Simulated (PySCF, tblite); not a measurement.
# C₆H₁₁BSSi: geometry, infrared bands and NMR shifts

What infrared bands and NMR shifts should C₆H₁₁BSSi (`BS[SiH2][C@@H]1CC[C@@H]1C#C`) show?

Computed with tblite 0.8.0 and PySCF 2.14.0, with density-fitted response routines of our own, on a single molecule in the gas phase. Atoms are numbered from 0 throughout.

## 1. The starting structure

20 atoms, charge 0, multiplicity 1; geometry from: force field or distance geometry start.

Bonds of the start (Å): B0–S1 1.91, S1–Si2 2.14, Si2–C3 1.87, C3–C4 1.52, C4–C5 1.54, C5–C6 1.52, C6–C7 1.49, C7–C8 1.19, C6–C3 1.53, B0–H9 1.18, B0–H10 1.18, Si2–H11 1.47, Si2–H12 1.48, C3–H13 1.10, C4–H14 1.10, C4–H15 1.13, C5–H16 1.10, C5–H17 1.09, C6–H18 1.08, C8–H19 1.08.

## 2. Geometry optimisation with GFN2-xTB

Job settings and geometry (Å):

```
{"job": {"kind": "relax", "xc": "GFN2-xTB", "basis": "xTB"}, "charge": 0, "multiplicity": 1}
B      4.109500     0.074600     0.160000
S      2.540100     0.893400     0.873600
Si     0.998500    -0.590400     1.005500
C     -0.021800    -0.453200    -0.552300
C     -0.721200     0.883600    -0.769000
C     -1.764500     0.023200    -1.510400
C     -1.454000    -0.986500    -0.411400
C     -2.078500    -0.566300     0.869000
C     -2.575500    -0.221300     1.893500
H      4.143700    -0.033000    -1.019100
H      4.652500    -0.769500     0.785000
H      0.192600    -0.496300     2.226300
H      1.660500    -1.909100     0.960000
H      0.442600    -0.806800    -1.481600
H     -0.186700     1.612000    -1.389200
H     -1.225400     1.284800     0.156700
H     -1.307400    -0.322300    -2.451500
H     -2.774200     0.424600    -1.530800
H     -1.610200    -2.033600    -0.635500
H     -3.025500     0.118600     2.818200
```

The run is started by

```bash
OMP_NUM_THREADS=1 python probes_run.py task.json out
```

The driver reads the jobs from task.json and runs them one after another.

What it wrote:

```text
step      E/eV     max force
  0    -668.40862    2.122
  1    -668.56733    5.156
  2    -668.91496    1.161
  3    -669.07642    1.019
  4    -669.17465    0.725
  5    -669.22887    0.414
  6    -669.25509    0.395
  7    -669.28439    0.413
  8    -669.31235    0.455
  9    -669.34145    0.390
 10    -669.37026    0.445
 11    -669.40046    0.413
 12    -669.43050    0.485
 13    -669.45840    0.522
 14    -669.48068    0.400
 15    -669.50015    0.323
 16    -669.52032    0.336
 17    -669.54303    0.457
 18    -669.56834    0.508
 19    -669.59622    0.546
 20    -669.62788    0.455
 21    -669.66455    0.458
 22    -669.70713    0.529
 23    -669.74487    0.446
 24    -669.76483    0.436
 25    -669.76711    0.950
 26    -669.80079    0.425
 27    -669.82274    0.323
 28    -669.85197    0.460
 29    -669.86781    0.433
 30    -669.88383    0.410
 31    -669.89736    0.278
 32    -669.91088    0.225
 33    -669.92294    0.233
 34    -669.93320    0.279
 35    -669.94362    0.316
 36    -669.95446    0.357
 37    -669.96560    0.258
 38    -669.97705    0.202
 39    -669.98155    0.182
 40    -669.98866    0.161
 41    -669.99263    0.146
 42    -669.99701    0.126
 43    -670.00073    0.125
 44    -670.00371    0.125
 45    -670.00609    0.124
 46    -670.00854    0.132
 47    -670.01083    0.108
 48    -670.01243    0.077
 49    -670.01343    0.076
 50    -670.01416    0.060
 51    -670.01507    0.066
 52    -670.01588    0.066
 53    -670.01674    0.068
 54    -670.01749    0.065
 55    -670.01831    0.061
 56    -670.01914    0.081
 57    -670.01993    0.084
 58    -670.02067    0.067
 59    -670.02152    0.088
 60    -670.02255    0.083
 61    -670.02365    0.082
 62    -670.02462    0.075
 63    -670.02537    0.060
 64    -670.02602    0.064
 65    -670.02665    0.063
 66    -670.02732    0.084
 67    -670.02809    0.077
 68    -670.02897    0.083
 69    -670.02990    0.084
 70    -670.03068    0.068
 71    -670.03126    0.055
 72    -670.03172    0.057
 73    -670.03214    0.061
 74    -670.03251    0.043
 75    -670.03283    0.035
 76    -670.03316    0.046
 77    -670.03352    0.062
 78    -670.03406    0.062
 79    -670.03464    0.056
 80    -670.03525    0.055
 81    -670.03585    0.056
 82    -670.03650    0.068
 83    -670.03717    0.060
 84    -670.03771    0.055
 85    -670.03809    0.049
 86    -670.03843    0.051
 87    -670.03881    0.055
 88    -670.03921    0.041
 89    -670.03954    0.041
 90    -670.03982    0.042
 91    -670.04010    0.044
 92    -670.04048    0.044
 93    -670.04081    0.035
 94    -670.04112    0.041
 95    -670.04143    0.047
 96    -670.04188    0.056
 97    -670.04263    0.071
 98    -670.04378    0.087
 99    -670.04518    0.092
100    -670.04603    0.120
101    -670.04692    0.118
102    -670.04825    0.069
103    -670.04928    0.058
104    -670.05051    0.122
105    -670.05184    0.195
106    -670.05372    0.305
107    -670.05623    0.134
108    -670.05702    0.192
109    -670.05359    0.570
110    -670.06133    0.103
111    -670.06215    0.085
112    -670.06343    0.072
113    -670.06606    0.093
114    -670.06746    0.099
115    -670.06855    0.089
116    -670.06959    0.072
117    -670.07045    0.075
118    -670.07122    0.074
119    -670.07189    0.048
120    -670.07245    0.053
121    -670.07301    0.049
122    -670.07371    0.055
123    -670.07452    0.057
124    -670.07532    0.062
125    -670.07602    0.057
126    -670.07674    0.069
127    -670.07758    0.062
128    -670.07847    0.066
129    -670.07940    0.071
130    -670.08046    0.063
131    -670.08152    0.079
132    -670.08232    0.054
133    -670.08270    0.062
134    -670.08295    0.037
135    -670.08315    0.030
136    -670.08372    0.041
137    -670.08398    0.041
138    -670.08423    0.039
139    -670.08433    0.029
140    -670.08444    0.025
141    -670.08457    0.025
142    -670.08469    0.031
143    -670.08481    0.033
144    -670.08493    0.022
145    -670.08507    0.029
146    -670.08520    0.027
147    -670.08533    0.031
148    -670.08546    0.029
149    -670.08563    0.030
150    -670.08582    0.032
151    -670.08601    0.029
152    -670.08616    0.027
153    -670.08629    0.027
154    -670.08641    0.023
155    -670.08655    0.031
156    -670.08667    0.026
157    -670.08679    0.023
158    -670.08692    0.024
159    -670.08705    0.026
160    -670.08719    0.023
161    -670.08733    0.021
162    -670.08747    0.022
163    -670.08761    0.027
164    -670.08778    0.033
165    -670.08798    0.038
166    -670.08825    0.048
167    -670.08854    0.037
168    -670.08885    0.055
169    -670.08917    0.056
170    -670.08964    0.049
171    -670.08994    0.046
172    -670.09036    0.038
173    -670.09062    0.030
174    -670.09080    0.021
175    -670.09089    0.017
176    -670.09094    0.012
177    -670.09097    0.011
178    -670.09099    0.008
```

Along the way: (not every step is listed)

```tsv
step	energy from step 0 (eV)	largest force (eV/Å)
0	0.0000	2.1218
1	-0.1587	5.1562
2	-0.5063	1.1608
3	-0.6678	1.0190
4	-0.7660	0.7251
5	-0.8202	0.4137
6	-0.8465	0.3954
7	-0.8758	0.4133
8	-0.9037	0.4550
24	-1.3562	0.4362
40	-1.5800	0.1609
56	-1.6105	0.0806
72	-1.6231	0.0572
88	-1.6306	0.0413
104	-1.6419	0.1222
120	-1.6638	0.0527
136	-1.6751	0.0411
152	-1.6775	0.0271
168	-1.6802	0.0547
173	-1.6820	0.0300
174	-1.6822	0.0214
175	-1.6823	0.0171
176	-1.6823	0.0124
177	-1.6823	0.0108
178	-1.6824	0.0081
```

Distances of close pairs at the start and the end, largest changes first:

```tsv
bond	before (Å)	after (Å)	change (Å)
B0–S1	1.909	1.750	-0.158
C6–C7	1.485	1.439	-0.046
C4–H15	1.128	1.089	-0.039
S1–Si2	2.144	2.180	+0.037
C8–H19	1.083	1.049	-0.034
Si2–C3	1.867	1.898	+0.030
C3–C4	1.524	1.544	+0.019
C5–C6	1.524	1.542	+0.018
```

The end geometry stands in the next job.

## 3. Infrared spectrum with GFN2-xTB

Job settings and geometry (Å):

```
{"job": {"kind": "ir", "xc": "GFN2-xTB", "basis": "xTB"}, "charge": 0, "multiplicity": 1}
B      3.759827    -0.182429     0.174043
S      2.691307     1.072624     0.763346
Si     0.794821     0.066271     1.142945
C      0.060896    -0.472938    -0.521784
C     -0.354160     0.702795    -1.431780
C     -1.818723     0.460713    -1.052987
C     -1.425953    -0.907531    -0.459560
C     -1.975915    -1.224250     0.832431
C     -2.446237    -1.454523     1.909492
H      4.851211     0.125226    -0.102585
H      3.383966    -1.285320     0.067729
H      0.032243     1.132896     1.778119
H      1.044353    -1.069804     2.025605
H      0.706656    -1.207852    -1.009965
H     -0.153944     0.507723    -2.484486
H      0.051310     1.679967    -1.174175
H     -2.536514     0.436735    -1.870261
H     -2.173873     1.145264    -0.285026
H     -1.636347    -1.727004    -1.152587
H     -2.860073    -1.671908     2.848450
```

What it wrote:

```text
mode    cm-1     km/mol
  1      30.7      0.52
  2      44.8      1.81
  3      69.7      1.41
  4      85.4      1.54
  5     106.3      2.01
  6     175.0      0.09
  7     200.3      0.98
  8     244.8      1.42
  9     261.4      1.14
 10     313.8      0.60
 11     447.9      7.62
 12     452.2     13.46
 13     470.2     60.33
 14     495.3     39.54
 15     589.3     16.73
 16     636.3      8.43
 17     662.5     21.90
 18     673.7     47.15
 19     697.9    197.22
 20     713.1    158.20
 21     740.9    181.39
 22     792.9    125.56
 23     815.1      1.43
 24     818.5     28.00
 25     843.6     31.22
 26     896.4      6.68
 27    1000.9      4.71
 28    1016.5      6.39
 29    1038.1      3.21
 30    1047.4      4.16
 31    1084.0      3.82
 32    1131.0      3.92
 33    1167.4      5.75
 34    1174.7     97.85
 35    1185.8      2.86
 36    1202.2      0.95
 37    1238.0      3.08
 38    1248.2      1.53
 39    1256.5      0.44
 40    1303.5      0.77
 41    1472.2      0.49
 42    1490.0      1.29
 43    2282.5     50.02
 44    2285.5    210.10
 45    2320.4    163.89
 46    2625.6    101.48
 47    2685.4    108.02
 48    2929.4     28.29
 49    2941.0     41.25
 50    2990.6     11.11
 51    3005.7     36.13
 52    3013.6     72.94
 53    3019.8     33.80
 54    3396.4      4.98
```

The strongest bands and the atoms that carry them (share of the mass-weighted mode):

```tsv
cm⁻¹	km/mol	atoms
698	197.2	C3 26 %, Si2 23 %, H12 15 %, H11 11 %
713	158.2	H11 29 %, H12 13 %, C3 11 %, H19 11 %
741	181.4	H12 46 %, H11 45 %
793	125.6	H9 39 %, H10 37 %, B0 24 %
2286	210.1	H12 68 %, C7 17 %
2320	163.9	H11 96 %
2626	101.5	H10 82 %, H9 13 %
2685	108.0	H9 79 %, H10 10 %, B0 10 %
```

## 4. NMR shieldings: PBE0/pcSseg-1

Settings changed since step 3:

```diff
@@ -1,2 +1,2 @@
-{"job": {"kind": "ir", "xc": "GFN2-xTB", "basis": "xTB"}, "charge": 0, "multiplicity": 1}
+{"job": {"kind": "nmr", "xc": "PBE0", "basis": "pcSseg-1"}, "charge": 0, "multiplicity": 1}
 B      3.759827    -0.182429     0.174043
```

Method: GIAO PBE0/pcSseg-1 NMR shielding, non-relativistic, gas phase.

What it wrote:

```text
coarse grid: 17672 points
cycle   1  E = -946.9750066229  dE =  1.074e+00  |g| = 4.230e-01  |ddm| = 4.284e+00
cycle   2  E = -946.9819175904  dE = -6.911e-03  |g| = 4.036e-01  |ddm| = 1.004e+00
cycle   3  E = -947.0242252452  dE = -4.231e-02  |g| = 5.557e-02  |ddm| = 4.733e-01
cycle   4  E = -947.0248046543  dE = -5.794e-04  |g| = 2.602e-02  |ddm| = 8.341e-02
cycle   5  E = -947.0249677448  dE = -1.631e-04  |g| = 6.399e-03  |ddm| = 3.101e-02
cycle   6  E = -947.0249729501  dE = -5.205e-06  |g| = 4.354e-03  |ddm| = 8.023e-03
cycle   7  E = -947.0249776243  dE = -4.674e-06  |g| = 6.779e-04  |ddm| = 3.441e-03
final grid: 161224 points
cycle   8  E = -947.0820199702  dE = -4.873e-05  |g| = 8.623e-03  |ddm| = 5.685e-02
cycle   9  E = -947.0820066376  dE =  1.333e-05  |g| = 1.113e-02  |ddm| = 1.990e-02
cycle  10  E = -947.0820390942  dE = -3.246e-05  |g| = 1.477e-03  |ddm| = 1.221e-02
cycle  11  E = -947.0820395703  dE = -4.761e-07  |g| = 6.052e-04  |ddm| = 1.614e-03
cycle  12  E = -947.0820396569  dE = -8.664e-08  |g| = 1.449e-04  |ddm| = 5.340e-04
cycle  13  E = -947.0820396620  dE = -5.138e-09  |g| = 3.041e-05  |ddm| = 1.785e-04
cycle  14  E = -947.0820396623  dE = -2.162e-10  |g| = 1.007e-05  |ddm| = 4.538e-05
converged SCF energy = -947.0820396623

GIAO shielding tensors (ppm)
atom      isotropic    diamagn.    paramagn.     s11        s22        s33       span
  0 B       29.385     197.227    -167.842    -40.867     -3.448    132.470    173.336
  1 S      480.177    1060.206    -580.029    115.227    528.497    796.808    681.582
  2 Si     373.036     880.068    -507.033    335.127    386.044    397.936     62.809
  3 C      162.623     252.200     -89.577    149.504    154.959    183.407     33.902
  4 C      166.348     249.324     -82.976    155.230    162.893    180.920     25.690
  5 C      157.326     251.600     -94.273    143.542    147.930    180.507     36.965
  6 C      162.594     250.697     -88.103    147.904    169.108    170.769     22.864
  7 C       96.670     259.525    -162.855     -7.042     -1.277    298.327    305.369
  8 C      106.881     258.879    -151.998     39.108     45.094    236.439    197.331
  9 H       24.353      29.167      -4.813     19.311     26.013     27.736      8.426
 10 H       24.592      30.514      -5.922     17.361     25.784     30.631     13.271
 11 H       26.605      30.006      -3.401     22.275     26.719     30.822      8.547
 12 H       26.579      29.990      -3.410     21.959     26.298     31.481      9.522
 13 H       29.500      33.299      -3.800     25.558     28.348     34.592      9.034
 14 H       29.495      31.169      -1.674     26.000     27.077     35.407      9.407
 15 H       29.843      31.244      -1.401     25.446     28.933     35.151      9.705
 16 H       29.287      29.605      -0.319     25.714     26.279     35.867     10.154
 17 H       29.390      30.364      -0.974     27.255     27.550     33.366      6.111
 18 H       28.387      28.773      -0.386     23.896     27.878     33.388      9.492
 19 H       29.863      34.567      -4.705     24.759     25.214     39.614     14.855
```

It took 84 s on 1 thread of Arm Neoverse N1, shared host; peak memory 1.1 GiB.

Shifts follow as δ = σ(reference) − σ, with reference shieldings (ppm) from runs at the same level and on the same kind of geometry: ¹H TMS 31.72, ¹³C TMS 186.9, ²⁹Si TMS 349.2, ¹¹B BF3·OEt2 100.1, ³³S CS2 504. The references are single molecules in the gas phase. Atoms listed in one row are averaged.

```tsv
atoms	environment	σ (ppm)	δ (ppm)	δ scaled to CDCl3
C7	alkyne carbon	96.7	90.3	86.2
C8	terminal alkyne carbon	106.9	80.0	76.2
C5	sp3 CH2 in a ring	157.3	29.6	27.0
C6	propargylic sp3 CH	162.6	24.3	21.8
C3	sp3 CH bonded to Si	162.6	24.3	21.8
C4	sp3 CH2 in a ring	166.3	20.6	18.2
H9, H10	hydrogen on a boron bonded to S	24.47	7.24	–
H12	hydrogen on a silicon bonded to C, S	26.58	5.14	–
H11	hydrogen on a silicon bonded to C, S	26.61	5.11	–
H18	hydrogen on a propargylic sp3 CH	28.39	3.33	3.24
H16	hydrogen on an sp3 CH2 in a ring	29.29	2.43	2.40
H17	hydrogen on an sp3 CH2 in a ring	29.39	2.33	2.30
H14	hydrogen on an sp3 CH2 in a ring	29.49	2.22	2.20
H13	hydrogen on an sp3 CH bonded to Si	29.50	2.22	2.20
H15	hydrogen on an sp3 CH2 in a ring	29.84	1.87	1.87
H19	hydrogen on a terminal alkyne carbon	29.86	1.85	1.85
B0	boron bonded to S, 2 H	29.4	70.7	–
S1	sulfur bonded to B, Si	480	24	–
Si2	silicon bonded to C, S, 2 H	373.0	-23.9	–
```

The scaled column applies a straight-line fit of computed shieldings to shifts measured in CDCl3, with any fitted terms for Cl, Br or S neighbours (root-mean-square error 0.16 ppm for H, 1.9 ppm for C).

The run also stored atomic charges by several schemes (e):

```tsv
atoms	Mulliken	IAO	Hirshfeld	ESP fit
B0	0.00	-0.19	0.07	0.23
S1	-0.36	-0.11	-0.09	-0.32
Si2	0.62	0.69	0.32	0.43
C3	-0.50	-0.38	-0.11	-0.17
C4	-0.17	-0.26	-0.07	-0.19
C5	-0.13	-0.25	-0.06	-0.12
C6	-0.23	-0.12	-0.01	0.18
C7	0.27	-0.04	-0.04	-0.18
C8	-0.38	-0.25	-0.11	-0.36
```

Mayer bond orders: B0–S1 1.33, S1–Si2 0.88, Si2–C3 0.86, C3–C4 1.02, C4–C5 1.05, C5–C6 0.99, C6–C7 1.01, C7–C8 2.50, C6–C3 0.96.

Ring of atoms C3, C4, C5, C6: NICS(0) -0.6, NICS(1) -0.4, NICS(1)zz 3.9 ppm (means of both faces).

## 5. What came out

```
                                                              quantity                                                           value
                             strongest single infrared mode (GFN2-xTB)                                           2286 cm⁻¹, 210 km/mol
                                          zero-point energy (GFN2-xTB)                                                   92.7 kcal/mol
                                ¹³C shifts against TMS (PBE0/pcSseg-1)                          90.3, 80.0, 29.6, 24.3, 24.3, 20.6 ppm
¹H shifts against TMS (PBE0/pcSseg-1, means over atoms taken as alike)  7.24, 5.14, 5.11, 3.33, 2.43, 2.33, 2.22, 2.22, 1.87, 1.85 ppm
                           ¹¹B shifts against BF3·OEt2 (PBE0/pcSseg-1)                                                        70.7 ppm
                                ³³S shifts against CS2 (PBE0/pcSseg-1)                                                          24 ppm
                               ²⁹Si shifts against TMS (PBE0/pcSseg-1)                                                       -23.9 ppm
```

Relaxing lowered the energy by 1.682 eV in 178 steps; the close pair that moved most is B0–S1, from 1.909 to 1.750 Å. No mode is imaginary among the 54: a minimum at this level. GFN2-xTB is a fitted tight-binding method: band positions and strengths are rough. Its intensities can rank the bands wrongly. At PBE0/pcSseg-1: The largest span, 682 ppm, is at S1, where the paramagnetic term is -580 ppm.
